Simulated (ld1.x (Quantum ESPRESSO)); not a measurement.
# A PAW potential for Lu, from input to tests

Task: generate the file, and judge it by its errors in other configurations, its logarithmic derivatives, its ghosts and its cutoff.

Program: ld1.x (Quantum ESPRESSO) 7.5. Reference atom: PBE, scalar-relativistic, spherical and spin-unpolarised. All values are calculated.

### 1 The design

Typed settings, in words:

```json
{"element": "lutetium (Lu, Z = 71)", "type": "PAW", "frozen core": "[Kr] 4d10", "valence charge": "25", "reference configuration": "4f14 5s2 5p6 5d1 6s1.5 6p0 (charge +0.5)", "partial waves": "5s (bound): rcut 1.50, rcutus 1.75 bohr; 6s (bound): rcut 1.50, rcutus 1.75 bohr; 5p (bound): rcut 2.35, rcutus 2.60 bohr; 6p (bound, empty): rcut 2.35, rcutus 2.60 bohr; 5d (bound): rcut 1.55, rcutus 2.00 bohr; 5d channel at 0.5 Ry: rcut 1.55, rcutus 2.00 bohr; 4f (bound): rcut 1.00, rcutus 1.10 bohr; 4f channel at 4.15 Ry: rcut 1.00, rcutus 1.10 bohr", "local potential": "all-electron potential smoothed inside 1.85 bohr (lloc = -2)", "core correction": "Bessel-smoothed model core inside 0.50 bohr", "augmentation charge": "BESSEL, radius 0.95 bohr"}
```

### 2 Generation

Lu.in

```
 &input
   title='Lu', zed=71., rel=1, dft='PBE', iswitch=3,
   config='[Xe] 4f14 5d1 6s1.5 6p0',
   nld=4, rlderiv=2.85, eminld=-7.0, emaxld=5.0, deld=0.02
 /
 &inputp
   pseudotype=3, lpaw=.true., tm=.true., lloc=-2, rcloc=1.85,
   nlcc=.true., new_core_ps=.true., rcore=0.50,
   which_augfun='BESSEL', rmatch_augfun=0.95,
   file_pseudopw='Lu.UPF', file_wfcaegen='ae.wfc', file_wfcncgen='nc.wfc', file_beta='beta', file_chi='chi', file_wfcusgen='us.wfc'
 /
8
5S  1  0   2.00   0.00  1.50  1.75  0.0
6S  2  0   1.50   0.00  1.50  1.75  0.0
5P  2  1   6.00   0.00  2.35  2.60  0.0
6P  3  1   0.00   0.00  2.35  2.60  0.0
5D  3  2   1.00   0.00  1.55  2.00  0.0
5D  3  2   0.00   0.50  1.55  2.00  0.0
4F  4  3  14.00   0.00  1.00  1.10  0.0
4F  4  3   0.00   4.15  1.00  1.10  0.0
 &test
   configts(1)='4f14 5s2 5p6 5d1 6s1.5 6p0'
 /
```

Command:

```bash
ld1.x < Lu.in > Lu.out
```

What the program wrote to Lu.out (without the banner and most projector matrices):

```text
     Program LD1 v.7.5
     --------------------------- All-electron run ----------------------------

     Lu
     scalar relativistic calculation

     atomic number is 71.00
     dft =PBE   lsd =0 sic =0 latt =0  beta=0.20 tr2=1.0E-14
     Exchange-correlation= PBE
                           (   1   4   3   4   0   0   0)
     mesh =1271 r(mesh) = 100.71756 a.u. xmin = -7.00 dx = 0.01250
     1 Ry =  13.60569312 eV, c = 137.03599908

     n l     nl                  e(Ry)          e(Ha)          e(eV)
     1 0     1S 1( 2.00)     -4648.7703     -2324.3852    -63249.7425
     2 0     2S 1( 2.00)      -791.5175      -395.7588    -10769.1447
     2 1     2P 1( 6.00)      -696.2879      -348.1440     -9473.4797
     3 0     3S 1( 2.00)      -179.5564       -89.7782     -2442.9895
     3 1     3P 1( 6.00)      -150.9844       -75.4922     -2054.2475
     4 0     4S 1( 2.00)       -35.9317       -17.9658      -488.8755
     4 1     4P 1( 6.00)       -26.5585       -13.2793      -361.3469
     3 2     3D 1(10.00)      -116.7084       -58.3542     -1587.8991
     5 0     5S 1( 2.00)        -4.7207        -2.3603       -64.2280
     5 1     5P 1( 6.00)        -2.5604        -1.2802       -34.8357
     4 2     4D 1(10.00)       -14.3383        -7.1692      -195.0831
     4 3     4F 1(14.00)        -0.9401        -0.4701       -12.7910
     5 2     5D 1( 1.00)        -0.3421        -0.1710        -4.6541
     6 0     6S 1( 1.50)        -0.5391        -0.2696        -7.3349
     6 1     6P 1( 0.00)        -0.2627        -0.1313        -3.5741

     final scf error:  2.2E-15 reached in  33 iterations

     Etot =  -29126.478068 Ry,  -14563.239034 Ha, -396285.922346 eV

     Ekin =   31830.750064 Ry,   15915.375032 Ha,  433079.417252 eV
     Encl =  -71764.322859 Ry,  -35882.161429 Ha, -976403.353996 eV
     Eh   =   11407.237848 Ry,    5703.618924 Ha,  155203.377545 eV
     Exc  =    -600.143122 Ry,    -300.071561 Ha,   -8165.363147 eV

     normalization and overlap integrals

     s(1S/1S) =  1.000000  <r> =   0.0193  <r2> =    0.0005  r(max) =   0.0121
     s(2S/2S) =  1.000000  <r> =   0.0818  <r2> =    0.0079  r(max) =   0.0689
     s(2P/2P) =  1.000000  <r> =   0.0729  <r2> =    0.0065  r(max) =   0.0564
     s(3S/3S) =  1.000000  <r> =   0.2126  <r2> =    0.0517  r(max) =   0.1969
     s(3P/3P) =  1.000000  <r> =   0.2123  <r2> =    0.0523  r(max) =   0.1920
     s(4S/4S) =  1.000000  <r> =   0.4779  <r2> =    0.2579  r(max) =   0.4437
     s(4P/4P) =  1.000000  <r> =   0.5078  <r2> =    0.2935  r(max) =   0.4664
     s(3D/3D) =  1.000000  <r> =   0.1925  <r2> =    0.0434  r(max) =   0.1572
     s(5S/5S) =  1.000000  <r> =   1.1713  <r2> =    1.5456  r(max) =   1.0380
     s(5P/5P) =  1.000000  <r> =   1.3942  <r2> =    2.2159  r(max) =   1.1910
     s(4D/4D) =  1.000000  <r> =   0.5475  <r2> =    0.3481  r(max) =   0.4782
     s(4F/4F) =  1.000000  <r> =   0.7243  <r2> =    0.6998  r(max) =   0.4664
     s(5D/5D) =  1.000000  <r> =   2.6729  <r2> =    8.8669  r(max) =   1.8218
     s(6S/6S) =  1.000000  <r> =   3.4916  <r2> =   13.8177  r(max) =   3.0036
     s(6P/6P) =  1.000000  <r> =   4.7846  <r2> =   26.1046  r(max) =   4.0041

     ------------------------ End of All-electron run ------------------------

     --------------------- Generating PAW atomic setup --------------------

      Generating local potential from pseudized AE potential:
      Matching radius rcloc =   1.8500
      Enforcing V''(0)=0 (lloc=-2)

      Local pseudo, rcloc= 1.845 Estimated cut-off energy=     9.43 Ry

      Computing core charge for nlcc:

       r > 0.50 : true rho core
      Core charge pseudized with two Bessel functions
      Integrated core pseudo-charge :  22.81
      Wfc-us  5S rcutus= 1.755  Estimated cut-off energy=    17.55 Ry
      Wfc-us  6S rcutus= 1.755  Estimated cut-off energy=    34.61 Ry
      Wfc-us  5P rcutus= 2.618  Estimated cut-off energy=    12.79 Ry
      Wfc-us  6P rcutus= 2.618  Estimated cut-off energy=    24.08 Ry
      Wfc-us  5D rcutus= 1.988  Estimated cut-off energy=    28.23 Ry
      Wfc-us  5D rcutus= 1.988  Estimated cut-off energy=    30.42 Ry
      Wfc-us  4F rcutus= 1.091  Estimated cut-off energy=   133.43 Ry
      Wfc-us  4F rcutus= 1.091  Estimated cut-off energy=   228.64 Ry

     Required augmentation: BESSEL   radius:    0.950000
     Suggested rho cutoff for augmentation: 170.92 Ry

     Estimated PAW energy =-1079.616631 Ryd

     The PAW screened D coefficients
     1.91616     0.83883     0.00000     0.00000     0.00000     0.00000
     0.00000     0.00000
     0.83883     0.24662     0.00000     0.00000     0.00000     0.00000
     0.00000     0.00000
     0.00000     0.00000    -1.57848     0.38881     0.00000     0.00000
     0.00000     0.00000
     0.00000     0.00000     0.38881    -0.05191     0.00000     0.00000
     0.00000     0.00000
     0.00000     0.00000     0.00000     0.00000    -0.16486    -0.15792
     0.00000     0.00000
     0.00000     0.00000     0.00000     0.00000    -0.15792    -0.14728
     0.00000     0.00000
     0.00000     0.00000     0.00000     0.00000     0.00000     0.00000
    -8.08321    -9.00777
     0.00000     0.00000     0.00000     0.00000     0.00000     0.00000
    -9.00777   -29.24598

     The PAW descreened D coefficients (US)
    -5.79539    -2.17831     0.00000     0.00000     0.00000     0.00000
     0.00000     0.00000
    -2.17831    -0.93027     0.00000     0.00000     0.00000     0.00000
     0.00000     0.00000
     0.00000     0.00000    10.11520    -5.12947     0.00000     0.00000
     0.00000     0.00000
     0.00000     0.00000    -5.12947    -7.35519     0.00000     0.00000
     0.00000     0.00000
     0.00000     0.00000     0.00000     0.00000    -0.45502    -0.35338
     0.00000     0.00000
     0.00000     0.00000     0.00000     0.00000    -0.35338    -0.26224
     0.00000     0.00000
     0.00000     0.00000     0.00000     0.00000     0.00000     0.00000
    -2.69812    -8.61819
     0.00000     0.00000     0.00000     0.00000     0.00000     0.00000
    -8.61819   -31.70716

     ------------------- End of pseudopotential generation -------------------

     [... the all-electron block is printed once more ...]


     Computing logarithmic derivative in   2.83939
     Computing logarithmic derivative in   2.83939
     Computing the partial wave expansion
     R is outside the sphere for l=    0 j= 0.00
     R is outside the sphere for l=    0 j= 0.00
     R is outside the sphere for l=    1 j= 0.00
     R is outside the sphere for l=    1 j= 0.00
     R is outside the sphere for l=    2 j= 0.00
     R is outside the sphere for l=    2 j= 0.00
     R is outside the sphere for l=    3 j= 0.00
     R is outside the sphere for l=    3 j= 0.00

     ---------------------- Testing the pseudopotential ----------------------

     Lu
     scalar relativistic calculation

     atomic number is 71.00   valence charge is 25.00
     dft = SLA  PW   PBX  PBC   lsd =0 sic =0 latt =0  beta=0.20 tr2=1.0E-14
     mesh =1271 r(mesh) = 100.71756 xmin = -7.00 dx = 0.01250

     n l     nl             e AE (Ry)        e PS (Ry)    De AE-PS (Ry)
     4 3     4F   1(14.00)       -0.94012       -0.94002       -0.00010
     1 0     5S   1( 2.00)       -4.72067       -4.72063       -0.00004
     2 1     5P   1( 6.00)       -2.56037       -2.56029       -0.00009
     3 2     5D   1( 1.00)       -0.34207       -0.34205       -0.00002
     2 0     6S   1( 1.50)       -0.53911       -0.53910       -0.00001
     3 1     6P   1( 0.00)       -0.26269       -0.26272        0.00003

     eps = 6.0E-15  iter = 11

     Etot =  -29126.478068 Ry,  -14563.239034 Ha, -396285.922346 eV
     Etotps = -1079.616629 Ry,    -539.808315 Ha,  -14688.932549 eV

     Ekin =     983.866997 Ry,     491.933498 Ha,   13386.192434 eV
     Encl =   -1986.680167 Ry,    -993.340083 Ha,  -27030.160684 eV
     Ehrt =     523.339916 Ry,     261.669958 Ha,    7120.402289 eV
     Ecxc =    -600.143375 Ry,    -300.071687 Ha,   -8165.366588 eV
     (Ecc =     -88.668278 Ry,     -44.334139 Ha,   -1206.393384 eV)

     ---------------------- End of pseudopotential test ----------------------
```

Run time: 2.6 s. Hardware: 1 thread of Neoverse-V1, shared host. This counts the later configuration tests of the new file too.

Partial waves on a coarse radial grid (AE all-electron, PS pseudo):

```csv
r (bohr),6s AE,6s PS
0.130,-0.0965,-0.1601
0.260,0.0451,-0.3014
0.390,0.1705,-0.4085
0.520,0.0464,-0.4713
0.650,-0.1297,-0.4868
0.780,-0.2462,-0.4582
0.910,-0.2827,-0.3938
1.040,-0.2543,-0.3044
1.170,-0.1832,-0.2009
1.300,-0.0889,-0.0923
1.430,0.0144,0.0150
1.560,0.1168,0.1174
1.690,0.2126,0.2127
1.820,0.2985,0.2985
1.950,0.3729,0.3729
2.080,0.4357,0.4357
2.210,0.4871,0.4871
2.340,0.5280,0.5280
2.470,0.5592,0.5592
2.600,0.5819,0.5819
2.730,0.5970,0.5970
2.860,0.6055,0.6055
2.990,0.6081,0.6081
3.120,0.6058,0.6058
3.250,0.5992,0.5992
3.380,0.5890,0.5890
```

### 3 Testing the new file in other configurations

Lu.test.in

```
 &input
   title='Lu', zed=71., rel=1, dft='PBE', iswitch=2,
   config='[Xe] 4f14 5d1 6s1.5 6p0'
 /
 &test
   file_pseudo='Lu.UPF', nconf=8,
   configts(1)='4f14 5s2 5p6 5d1 6s1.5 6p0',
   configts(2)='4f14 5s2 5p6 5d1 6s2 6p0',
   configts(3)='4f14 5s2 5p6 5d1 6s1 6p0',
   configts(4)='4f14 5s2 5p6 5d1 6s0 6p0',
   configts(5)='4f13 5s2 5p6 5d2 6s1 6p0',
   configts(6)='4f13 5s2 5p6 5d2 6s2 6p0',
   configts(7)='4f14 5s2 5p6 5d0 6s2 6p1',
   configts(8)='4f14 5s2 5p5 5d1 6s2 6p0'
 /
```

Command:

```bash
ld1.x < Lu.test.in > Lu.test.out
```

Lu.test.out, the pseudopotential blocks:

```text
     ---------------------- Testing the pseudopotential ----------------------

     Lu
     scalar relativistic calculation

     atomic number is 71.00   valence charge is 25.00
     dft =SLA  PW   PBX  PBC   lsd =0 sic =0 latt =0  beta=0.20 tr2=1.0E-14
     mesh =1271 r(mesh) = 100.71756 xmin = -7.00 dx = 0.01250

     n l     nl             e AE (Ry)        e PS (Ry)    De AE-PS (Ry)
     4 3     4F   1(14.00)       -0.94012       -0.94002       -0.00010
     1 0     5S   1( 2.00)       -4.72067       -4.72063       -0.00004
     2 1     5P   1( 6.00)       -2.56037       -2.56029       -0.00009
     3 2     5D   1( 1.00)       -0.34207       -0.34205       -0.00002
     2 0     6S   1( 1.50)       -0.53911       -0.53910       -0.00001
     3 1     6P   1( 0.00)       -0.26269       -0.26272        0.00003

     eps = 6.4E-15  iter = 11

     Etot =  -29126.478068 Ry,  -14563.239034 Ha, -396285.922346 eV
     Etotps = -1079.616628 Ry,    -539.808314 Ha,  -14688.932537 eV

     Ekin =     983.866998 Ry,     491.933499 Ha,   13386.192453 eV
     Encl =   -1986.680167 Ry,    -993.340084 Ha,  -27030.160690 eV
     Ehrt =     523.339915 Ry,     261.669958 Ha,    7120.402287 eV
     Ecxc =    -600.143375 Ry,    -300.071687 Ha,   -8165.366588 eV
     (Ecc =     -88.668278 Ry,     -44.334139 Ha,   -1206.393384 eV)

     ---------------------- End of pseudopotential test ----------------------

     ---------------------- Testing the pseudopotential ----------------------

     Lu
     [...]
     n l     nl             e AE (Ry)        e PS (Ry)    De AE-PS (Ry)
     4 3     4F   1(14.00)       -0.70733       -0.70667       -0.00066
     1 0     5S   1( 2.00)       -4.48772       -4.48770       -0.00001
     2 1     5P   1( 6.00)       -2.32704       -2.32633       -0.00072
     3 2     5D   1( 1.00)       -0.12857       -0.12855       -0.00002
     2 0     6S   1( 2.00)       -0.34244       -0.34246        0.00002
     3 1     6P   1( 0.00)       -0.09884       -0.09910        0.00026

     eps = 5.9E-15  iter = 26

     Etot =  -29126.697660 Ry,  -14563.348830 Ha, -396288.910042 eV
     Etotps = -1079.836306 Ry,    -539.918153 Ha,  -14691.921406 eV
     dEtot_ae =      -0.219592 Ry
     dEtot_ps =      -0.219678 Ry,   Delta E=       0.000086 Ry

     [...]
     ---------------------- End of pseudopotential test ----------------------

     ---------------------- Testing the pseudopotential ----------------------

     Lu
     [...]
     n l     nl             e AE (Ry)        e PS (Ry)    De AE-PS (Ry)
     4 3     4F   1(14.00)       -1.20018       -1.20036        0.00018
     1 0     5S   1( 2.00)       -4.98116       -4.98108       -0.00008
     2 1     5P   1( 6.00)       -2.82057       -2.82100        0.00043
     3 2     5D   1( 1.00)       -0.57837       -0.57834       -0.00004
     2 0     6S   1( 1.00)       -0.75043       -0.75037       -0.00005
     3 1     6P   1( 0.00)       -0.44222       -0.44200       -0.00022

     eps = 2.2E-15  iter = 17

     Etot =  -29126.156336 Ry,  -14563.078168 Ha, -396281.544964 eV
     Etotps = -1079.294789 Ry,    -539.647394 Ha,  -14684.553687 eV
     dEtot_ae =       0.321732 Ry
     dEtot_ps =       0.321840 Ry,   Delta E=      -0.000108 Ry

     [...]
     ---------------------- End of pseudopotential test ----------------------

     ---------------------- Testing the pseudopotential ----------------------

     Lu
     [...]
     n l     nl             e AE (Ry)        e PS (Ry)    De AE-PS (Ry)
     4 3     4F   1(14.00)       -1.78679       -1.78707        0.00028
     1 0     5S   1( 2.00)       -5.56918       -5.56922        0.00004
     2 1     5P   1( 6.00)       -3.40536       -3.40682        0.00146
     3 2     5D   1( 1.00)       -1.10711       -1.10708       -0.00003
     2 0     6S   1( 0.00)       -1.21097       -1.21089       -0.00008
     3 1     6P   1( 0.00)       -0.83773       -0.83821        0.00048

     eps = 1.5E-16  iter = 19

     Etot =  -29125.180370 Ry,  -14562.590185 Ha, -396268.266270 eV
     Etotps = -1078.318575 Ry,    -539.159287 Ha,  -14671.271620 eV
     dEtot_ae =       1.297698 Ry
     dEtot_ps =       1.298054 Ry,   Delta E=      -0.000356 Ry

     [...]
     ---------------------- End of pseudopotential test ----------------------
```

4 tests gave no usable energy difference (4f13 5s2 5p6 5d2 6s1 6p0; 4f13 5s2 5p6 5d2 6s2 6p0; 4f14 5s2 5p6 5d0 6s2 6p1; 4f14 5s2 5p5 5d1 6s2 6p0); the test run stopped with "negative rho".

The tests as a table, with energies relative to 4f14 5s2 5p6 5d1 6s1.5 6p0.

| valence configuration | charge | ΔE all-electron (eV) | error AE − PS (meV) |
| --- | --- | --- | --- |
| 4f14 5s2 5p6 5d1 6s2 6p0 | 0 | -2.988 | +1.2 |
| 4f14 5s2 5p6 5d1 6s1 6p0 | +1 | 4.377 | -1.5 |
| 4f14 5s2 5p6 5d1 6s0 6p0 | +2 | 17.656 | -4.8 |

### 4 Does it scatter like the atom?

Taken from the files of the generation run. The phase is arctan(r·u′/u) with u = r·R, unwrapped, with energies in Ry. A pole is an energy at which the radial function vanishes at the test radius. The pseudo phase is shifted by a multiple of π to meet the all-electron one at the reference energy. Levels narrower than the energy grid can be missing from the poles. The last column is the largest difference on the grid between −1 and +1 Ry.

```tsv
channel	radius (bohr)	reference (Ry)	poles AE	poles PS	window around the reference with phases within 0.05 rad (Ry)	largest difference near zero (rad)
s	2.84	-0.54	-4.70, 1.89	-4.70, 1.87	below 4.4	0.001
p	2.84	-0.26	-2.46, 3.37	-2.46, 1.44	-2.6 to 0.2	0.437
d	2.84	-0.34	0.37	0.37	the whole range	0.000
f	2.84	-0.94	-0.92, 3.42	-0.92, 3.42	the whole range	0.001
```

Phases (rad) along the scan:

```csv
E (Ry),p AE,p PS,f AE,f PS
-7.00,1.427,1.421,1.442,1.442
-6.48,1.421,1.414,1.438,1.438
-5.96,1.413,1.405,1.433,1.433
-5.44,1.403,1.395,1.427,1.427
-4.92,1.391,1.382,1.420,1.420
-4.40,1.376,1.365,1.413,1.413
-3.88,1.354,1.342,1.404,1.404
-3.36,1.314,1.300,1.393,1.393
-2.84,1.137,1.115,1.380,1.380
-2.32,-1.675,-1.682,1.363,1.363
-1.80,-1.791,-1.800,1.341,1.341
-1.28,-1.861,-1.869,1.304,1.304
-0.76,-1.954,-1.959,-1.822,-1.822
-0.24,-2.132,-2.132,-1.903,-1.903
0.28,-2.616,-2.704,-2.009,-2.008
0.80,-3.729,-4.166,-2.242,-2.241
1.32,-4.309,-4.656,-3.005,-3.000
1.84,-4.511,-4.865,-4.113,-4.111
2.36,-4.609,-5.064,-4.480,-4.479
2.88,-4.670,-5.397,-4.625,-4.625
3.40,-4.715,-6.123,-4.709,-4.709
3.92,-4.753,-6.940,-4.775,-4.775
4.44,-4.789,-7.314,-4.843,-4.843
4.96,-4.830,-7.484,-4.938,-4.937
```

### 5 Cutoff and ghost test in a Bessel basis

A separate test, outside the generator: the pseudo-atom's Hamiltonian at the reference potential is diagonalised in spherical Bessel functions j_l(qr) that vanish at 20 bohr, with q² up to the cutoff.

All-electron valence levels (Ry): 5s -4.7207, 6s -0.5391, 5p -2.5604, 6p -0.2627, 5d -0.3421, 4f -0.9401. The lowest levels of each channel (Ry) by cutoff; the last column sums, over occupied levels, occupation times the distance from the level at 400 Ry. A positive value at high cutoff is not a bound level.

```csv
cutoff (Ry),s #1,s #2,p #1,p #2,d #1,f #1,Σ f·Δε (mRy)
8,-4.6004,-0.5077,-2.5487,-0.2129,-0.2305,0.0199,13910.0
15,-4.7140,-0.5318,-2.5600,-0.2496,-0.3185,0.0198,13490.0
25,-4.7203,-0.5383,-2.5603,-0.2622,-0.3416,0.0198,13442.0
40,-4.7207,-0.5391,-2.5604,-0.2626,-0.3420,0.0191,13430.3
55,-4.7207,-0.5391,-2.5604,-0.2627,-0.3421,-0.5170,5924.5
80,-4.7207,-0.5391,-2.5604,-0.2627,-0.3421,-0.8789,858.1
110,-4.7207,-0.5391,-2.5604,-0.2627,-0.3421,-0.9361,57.0
160,-4.7207,-0.5391,-2.5604,-0.2627,-0.3421,-0.9392,13.3
180,-4.7207,-0.5391,-2.5604,-0.2627,-0.3421,-0.9398,5.6
230,-4.7207,-0.5391,-2.5604,-0.2627,-0.3421,-0.9400,2.7
260,-4.7207,-0.5391,-2.5604,-0.2627,-0.3421,-0.9401,1.0
350,-4.7207,-0.5391,-2.5604,-0.2627,-0.3421,-0.9401,0.3
400,-4.7207,-0.5391,-2.5604,-0.2627,-0.3421,-0.9402,0.0
```

The sum stays within 10 mRy from 180 Ry and within 1 mRy from 260 Ry. The sum leaves out empty levels, which can need more. Ghost test: no level below the all-electron spectrum of its channel (s, p, d, f tested).

### 6 Summary of results

```
                                                quantity                                                      value
               cutoffs for 10 and 1 mRy, occupied levels                                          180 Ry and 260 Ry
                                            bound ghosts                                                 none found
                            largest test error (AE − PS)  -4.8 meV, for 4f14 5s2 5p6 5d1 6s0 6p0 (4 tests unsolved)
largest phase difference near zero energy, channels read                                                  0.437 rad
         lowest eigenvalue of the overlap (Bessel basis)                                                  0.037 (p)
```

**Reading.** By total energies transferability is very good where solved: the largest error is 4.8 meV on 17.7 eV, for 4f14 5s2 5p6 5d1 6s0 6p0. The test run broke off, so later configurations gave nothing; the verdict rests on few tests. By its cutoff, 180 Ry for the looser tolerance, it is very hard. The slowest occupied level is 4f: taken alone it needs 160 Ry to come within 1 mRy, against 25 Ry for 6s. No bound ghost shows below the valence levels. Near zero energy the largest phase difference among the channels read is 0.44 rad, in the p channel. In the p channel the atom's pole at 3.37 Ry sits lower, at 1.44 Ry, in the pseudo curve. All of this concerns the isolated atom, not yet a solid.
